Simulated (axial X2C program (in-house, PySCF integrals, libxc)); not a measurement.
# PdS: from the state search to constants

Aim: find the lowest determinant of PdS, scan the bond at several levels and fit the constants, once spin-free and once with spin–orbit coupling.

Computed with an in-house X2C program for linear molecules on PySCF integrals. Level: all-electron X2C, Pd dyall-v3z, S dyall-v3z.

All values are calculated.

**1. Set-up**

task.json

```json
{"zs": [46, 16], "q": 0, "bas": ["dyall-v3z", "dyall-v3z"], "levels": ["PBE0", "HF", "PBE50", "r2SCAN0"], "cc": false, "r0": 2.11, "npts": 10, "nst": 2, "ntry": 6}
```

Keys: zs atomic numbers; q charge; bas basis sets; levels methods (HF also brings MP2); cc coupled cluster on or off; r0 starting distance in Å; npts points asked for on the curve; nst determinants followed; ntry starts of the search.

Started as:

```console
python so2c.py task.json out
```

Spin-free means the one-electron spin-free X2C Hamiltonian; two-component (2c) means X2C with spin–orbit coupling and atomic mean-field two-electron Coulomb and Gaunt terms. Basis: Pd dyall-v3z contracted to [12s12p8d3f2g], S dyall-v3z contracted to [8s7p2d1f]; Gaussian nuclei, density fitting. Masses: Pd 105.903 u, S 31.972 u.

Notation: σ, π±, δ± give the projection m of an orbital's angular momentum (0, ±1, ±2), α and β its spin, Λ and M_S the sums; ω is the projection of a spinor's total angular momentum and Ω the sum. Logs are in hartree.

The results follow Hamiltonian by Hamiltonian and level by level.

**2. Search for the lowest determinant**

Determinants are compared with PBE0 at 2.110 Å.

Spin-free determinants:

| ΔE (eV) | state | open shells |
| --- | --- | --- |
| 0.00 | M_S = 1, Λ = 0 | beyond closed shells: π+α, π-α |
| 0.36 | M_S = 1, Λ = 1 | beyond closed shells: σα, π+α, π+β, π-α |
| 0.47 | M_S = 0, Λ = 1 | beyond closed shells: σβ, π+α, π+β, π-α |
| 0.72 | M_S = 0, Λ = 2 | beyond closed shells: π+α, π+β |
| 0.72 | M_S = 0, Λ = 0 | beyond closed shells: π+β, π-α |
| 1.54 | M_S = 0, Λ = 0 | closed shell |
| 1.55 | M_S = 1, Λ = 3 | beyond closed shells: π+α, π+β, π-α, δ+α, δ+β, δ-α |

Two-component determinants:

```json
{"ΔE (eV)": "0.00", "state": "Ω = 1", "open shells": "excess of +ω over −ω: ω = -1/2, ω = 3/2"}
{"ΔE (eV)": "0.31", "state": "Ω = 2", "open shells": "excess of +ω over −ω: ω = 1/2, ω = 3/2"}
{"ΔE (eV)": "0.52", "state": "Ω = 1", "open shells": "excess of +ω over −ω: 2 × ω = 1/2"}
{"ΔE (eV)": "0.61", "state": "Ω = 0", "open shells": "closed shell"}
{"ΔE (eV)": "0.71", "state": "Ω = 0", "open shells": "closed shell"}
{"ΔE (eV)": "1.36", "state": "Ω = 4", "open shells": "excess of +ω over −ω: ω = 3/2, ω = 5/2"}
{"ΔE (eV)": "1.42", "state": "Ω = 1", "open shells": "excess of +ω over −ω: ω = -3/2, ω = 5/2"}
```

**3. PBE0, spin-free**

State followed: M_S = 1, Λ = 0 (beyond closed shells: π+α, π-α). The scan is laid around 2.113 Å, a first estimate of the minimum, and this SCF restarts from the orbitals of the search.

The SCF at the reference distance of 2.113 Å:

```text
spin-free X2C-1e  PBE0
basis functions 173  fitting functions 955  grid points 5079
iter        total energy     max residual
   1      -5444.168724904     9.39e-01
   2      -5444.190510847     1.15e-03
   3      -5444.190514346     1.81e-04
   4      -5444.190514766     1.49e-04
   5      -5444.190515257     1.90e-05
   6      -5444.190515252     2.92e-05
   7      -5444.190515265     3.02e-06
   8      -5444.190515266     1.51e-06
converged
one-electron -7876.87009816  Coulomb 2419.00033018  exact exchange -41.96009563  xc functional -128.68361770  nuclear repulsion 184.32296604
```

Along the bond, energies from the lowest point:

| R (Å) | E (eV) | μ (D) | HOMO (eV) | LUMO (eV) | iterations |
| --- | --- | --- | --- | --- | --- |
| 1.838 | 0.9794 | -2.47 | -6.28 | -3.40 | 12 |
| 1.923 | 0.3895 | -2.61 | -6.31 | -3.48 | 12 |
| 1.986 | 0.1455 | -2.69 | -6.33 | -3.54 | 12 |
| 2.050 | 0.0262 | -2.75 | -6.35 | -3.60 | 12 |
| 2.113 | 0.0000 | -2.80 | -6.37 | -3.65 | 8 |
| 2.187 | 0.0543 | -2.84 | -6.39 | -3.72 | 13 |
| 2.261 | 0.1718 | -2.85 | -6.40 | -3.78 | 12 |
| 2.356 | 0.3800 | -2.84 | -6.40 | -3.85 | 13 |
| 2.472 | 0.6772 | -2.79 | -6.40 | -3.92 | 13 |
| 2.641 | 1.1190 | -2.65 | -6.36 | -4.00 | 14 |

Dipoles are positive if S is the positive end.

Outer orbitals at the reference distance:

```json
{"symmetry": "σα", "occupied": "yes", "ε (eV)": "-19.83", "atomic character": "71% S s, 10% Pd d, 10% Pd p"}
{"symmetry": "σβ", "occupied": "yes", "ε (eV)": "-18.11", "atomic character": "68% S s, 12% Pd d, 10% Pd p"}
{"symmetry": "σα", "occupied": "yes", "ε (eV)": "-10.32", "atomic character": "50% Pd d, 43% S p, 4% S s"}
{"symmetry": "π+α", "occupied": "yes", "ε (eV)": "-9.93", "atomic character": "62% Pd d, 36% S p"}
{"symmetry": "π-α", "occupied": "yes", "ε (eV)": "-9.93", "atomic character": "62% Pd d, 36% S p"}
{"symmetry": "σβ", "occupied": "yes", "ε (eV)": "-9.80", "atomic character": "49% Pd d, 42% S p, 6% S s"}
{"symmetry": "π+β", "occupied": "yes", "ε (eV)": "-8.22", "atomic character": "70% Pd d, 26% S p"}
{"symmetry": "π-β", "occupied": "yes", "ε (eV)": "-8.22", "atomic character": "70% Pd d, 26% S p"}
{"symmetry": "δ-α", "occupied": "yes", "ε (eV)": "-8.01", "atomic character": "100% Pd d"}
{"symmetry": "δ+α", "occupied": "yes", "ε (eV)": "-8.01", "atomic character": "100% Pd d"}
{"symmetry": "δ+β", "occupied": "yes", "ε (eV)": "-7.66", "atomic character": "100% Pd d"}
{"symmetry": "δ-β", "occupied": "yes", "ε (eV)": "-7.66", "atomic character": "100% Pd d"}
{"symmetry": "π+α", "occupied": "yes", "ε (eV)": "-7.36", "atomic character": "51% S p, 40% Pd d, 4% Pd p"}
{"symmetry": "π-α", "occupied": "yes", "ε (eV)": "-7.36", "atomic character": "51% S p, 40% Pd d, 4% Pd p"}
{"symmetry": "σα", "occupied": "yes", "ε (eV)": "-6.62", "atomic character": "39% Pd d, 37% S p, 21% Pd s"}
{"symmetry": "σβ", "occupied": "yes", "ε (eV)": "-6.37", "atomic character": "37% Pd d, 36% S p, 24% Pd s"}
{"symmetry": "π+β", "occupied": "no", "ε (eV)": "-3.65", "atomic character": "56% S p, 30% Pd d, 9% Pd p"}
{"symmetry": "π-β", "occupied": "no", "ε (eV)": "-3.65", "atomic character": "56% S p, 30% Pd d, 9% Pd p"}
{"symmetry": "σα", "occupied": "no", "ε (eV)": "-2.25", "atomic character": "56% Pd s, 32% Pd p, 7% S p"}
{"symmetry": "σβ", "occupied": "no", "ε (eV)": "-1.92", "atomic character": "54% Pd s, 33% Pd p, 8% S p"}
```

PBE0 fields in the half plane through the axis: z from -2.4 to 4.5 Å across, distance from the axis 0.15 to 2.25 Å upwards; Pd lies at z = 0 and S at z = 2.113 Å; the ELF is damped to zero where the density is low.

log10 density (e/bohr³). Ten even steps from ' ' (-4.80 ) to '@' (1.76 ):
```
      ....::::::::::::::::::::::::::::......    
    ....::::----------------------::::::::....  
  ....::::------====--------------------::::....
  ..::::----==========================----::::..
  ..::----==++++++++++====++++++++++====--::::..
....::--==++++******++++++++++++++++++==----::::
..::::--==++**######**++++**********++====--::::
..::----==++##%%@@%%##******##@@##**++++==--::::
```

ELF. Ten even steps from '0' (0.00 ) to '9' (0.92 ):
```
000000001100000000000000
000000111111111222100000
000000112222234444421000
000000122222456777653100
000001234322578899875310
000001356532688899987420
000002687852681118998520
000014817273645774998630
```

Re = 2.103 Å, ωe = 444 cm⁻¹, ωexe = 1.89 cm⁻¹, Be = 0.1553 cm⁻¹, De = 2.70 eV, μ = -2.80 D.

**4. HF, spin-free**

The SCF at the reference distance of 2.113 Å:

```text
spin-free X2C-1e  HF
basis functions 173  fitting functions 955  grid points 5079
iter        total energy     max residual
   1      -5441.387184458     3.65e-01
   2      -5441.418960701     7.24e-03
   3      -5441.421587040     6.09e-03
   4      -5441.422570067     3.64e-03
   5      -5441.423243399     1.72e-03
   6      -5441.423537215     1.17e-03
   7      -5441.423687314     6.62e-04
   8      -5441.423772609     3.35e-04
   9      -5441.423795564     2.11e-04
  10      -5441.423803578     8.10e-05
  11      -5441.423804286     3.06e-05
  12      -5441.423804388     1.45e-05
  13      -5441.423804399     6.46e-06
  14      -5441.423804401     3.05e-06
  15      -5441.423804401     1.73e-06
converged
one-electron -7878.37420491  Coulomb 2420.65914618  exact exchange -168.03171171  xc functional 0.00000000  nuclear repulsion 184.32296604
```

Re = 2.180 Å, ωe = 341 cm⁻¹, ωexe = 4.8 cm⁻¹, Be = 0.1444 cm⁻¹, De = 0.574 eV, μ = -2.56 D.

**5. PBE50, spin-free**

Output at 2.113 Å:

```text
spin-free X2C-1e  PBE50
basis functions 173  fitting functions 955  grid points 5079
iter        total energy     max residual
   1      -5444.262633573     1.23e-01
   2      -5444.266615516     7.04e-03
   3      -5444.263170991     1.75e-02
   4      -5444.267587417     9.33e-04
   5      -5444.267631091     5.54e-04
   6      -5444.267645660     4.55e-04
   7      -5444.267652425     7.09e-05
   8      -5444.267653398     6.06e-05
   9      -5444.267653594     1.52e-05
  10      -5444.267653609     8.04e-06
  11      -5444.267653613     2.48e-06
  12      -5444.267653614     9.97e-07
converged
one-electron -7877.93773444  Coulomb 2420.13671149  exact exchange -83.96535051  xc functional -86.82424618  nuclear repulsion 184.32296604
```

Re = 2.095 Å, ωe = 449 cm⁻¹, ωexe = 2.09 cm⁻¹, Be = 0.1564 cm⁻¹, De = 2.20 eV, μ = -3.05 D.

**6. r2SCAN0, spin-free**

Output at 2.113 Å:

```text
spin-free X2C-1e  r2SCAN0
basis functions 173  fitting functions 955  grid points 5079
iter        total energy     max residual
   1      -5444.593710088     9.07e-02
   2      -5444.596212177     4.05e-03
   3      -5444.594070612     1.35e-02
   4      -5444.596442939     5.86e-04
   5      -5444.596447197     3.10e-04
   6      -5444.596448509     1.84e-04
   7      -5444.596448966     8.44e-05
   8      -5444.596449116     1.03e-05
   9      -5444.596449122     2.91e-06
  10      -5444.596449123     1.57e-06
converged
one-electron -7877.13725537  Coulomb 2419.30499925  exact exchange -41.97236179  xc functional -129.11479724  nuclear repulsion 184.32296604
```

Re = 2.090 Å, ωe = 455 cm⁻¹, ωexe = 1.95 cm⁻¹, Be = 0.1572 cm⁻¹, De = 2.75 eV, μ = -2.91 D.

**7. Correlated methods, spin-free**

Correlated methods: 16 electrons correlated (frozen shells, counted by type: Pd 4 s, 3 p, 1 d; S 2 s, 1 p), 242 virtual spinors in MP2.

MP2: Re = 2.067 Å, ωe = 496 cm⁻¹, Be = 0.1607 cm⁻¹, De = 2.57 eV.

**8. A higher determinant, spin-free**

State: M_S = 1, Λ = 1 (beyond closed shells: σα, π+α, π+β, π-α).

Output at the reference distance:

```text
spin-free X2C-1e  PBE0
basis functions 173  fitting functions 955  grid points 5079
iter        total energy     max residual
   1      -5444.155998184     9.33e-01
   2      -5444.177465065     1.13e-03
   3      -5444.177468396     2.00e-04
   4      -5444.177468926     1.50e-04
   5      -5444.177469439     6.28e-05
   6      -5444.177469520     1.65e-05
   7      -5444.177469525     5.57e-06
   8      -5444.177469528     3.03e-06
   9      -5444.177469529     8.17e-07
converged
one-electron -7876.80916335  Coulomb 2418.97831425  exact exchange -41.97068174  xc functional -128.69890471  nuclear repulsion 184.32296604
```

| R (Å) | E above the lowest PBE0 point (eV) |
| --- | --- |
| 1.838 | 1.566 |
| 1.923 | 0.904 |
| 1.986 | 0.607 |
| 2.050 | 0.434 |
| 2.113 | 0.355 |
| 2.187 | 0.348 |
| 2.261 | 0.405 |
| 2.356 | 0.540 |
| 2.472 | 0.758 |

Re = 2.156 Å, ωe = 389 cm⁻¹, ωexe = 1.88 cm⁻¹, Be = 0.1477 cm⁻¹, μ = -3.77 D. Te = 0.34 eV.

**9. The spin-free curves together**

Energy (eV) of the followed determinant, spin-free, from each level's lowest point:

| R (Å) | PBE0 | HF | MP2 | PBE50 | r2SCAN0 |
| --- | --- | --- | --- | --- | --- |
| 1.838 | 0.979 | 1.297 | 0.812 | 0.936 | 0.908 |
| 1.923 | 0.389 | 0.617 | 0.279 | 0.361 | 0.342 |
| 1.986 | 0.146 | 0.306 | 0.077 | 0.127 | 0.115 |
| 2.050 | 0.026 | 0.121 | 0.000 | 0.017 | 0.011 |
| 2.113 | 0.000 | 0.027 | 0.019 | 0.000 | 0.000 |
| 2.187 | 0.054 | 0.000 | 0.133 | 0.063 | 0.070 |
| 2.261 | 0.172 | 0.028 | 0.320 | 0.187 | 0.202 |
| 2.356 | 0.380 | 0.105 | 0.623 | 0.399 | 0.425 |
| 2.472 | 0.677 | 0.218 | 1.017 | 0.691 | 0.737 |
| 2.641 | 1.119 | 0.363 | 1.509 | 1.102 | 1.193 |

(Part 1 of 2 ends here.)

Timing: 13 timed runs behind this (inputs of 2 atoms) needed 5.8 to 34 s of wall time each (median 14 s), on one thread of Arm Neoverse N1. The hosts were shared with other jobs, which can slow a run.
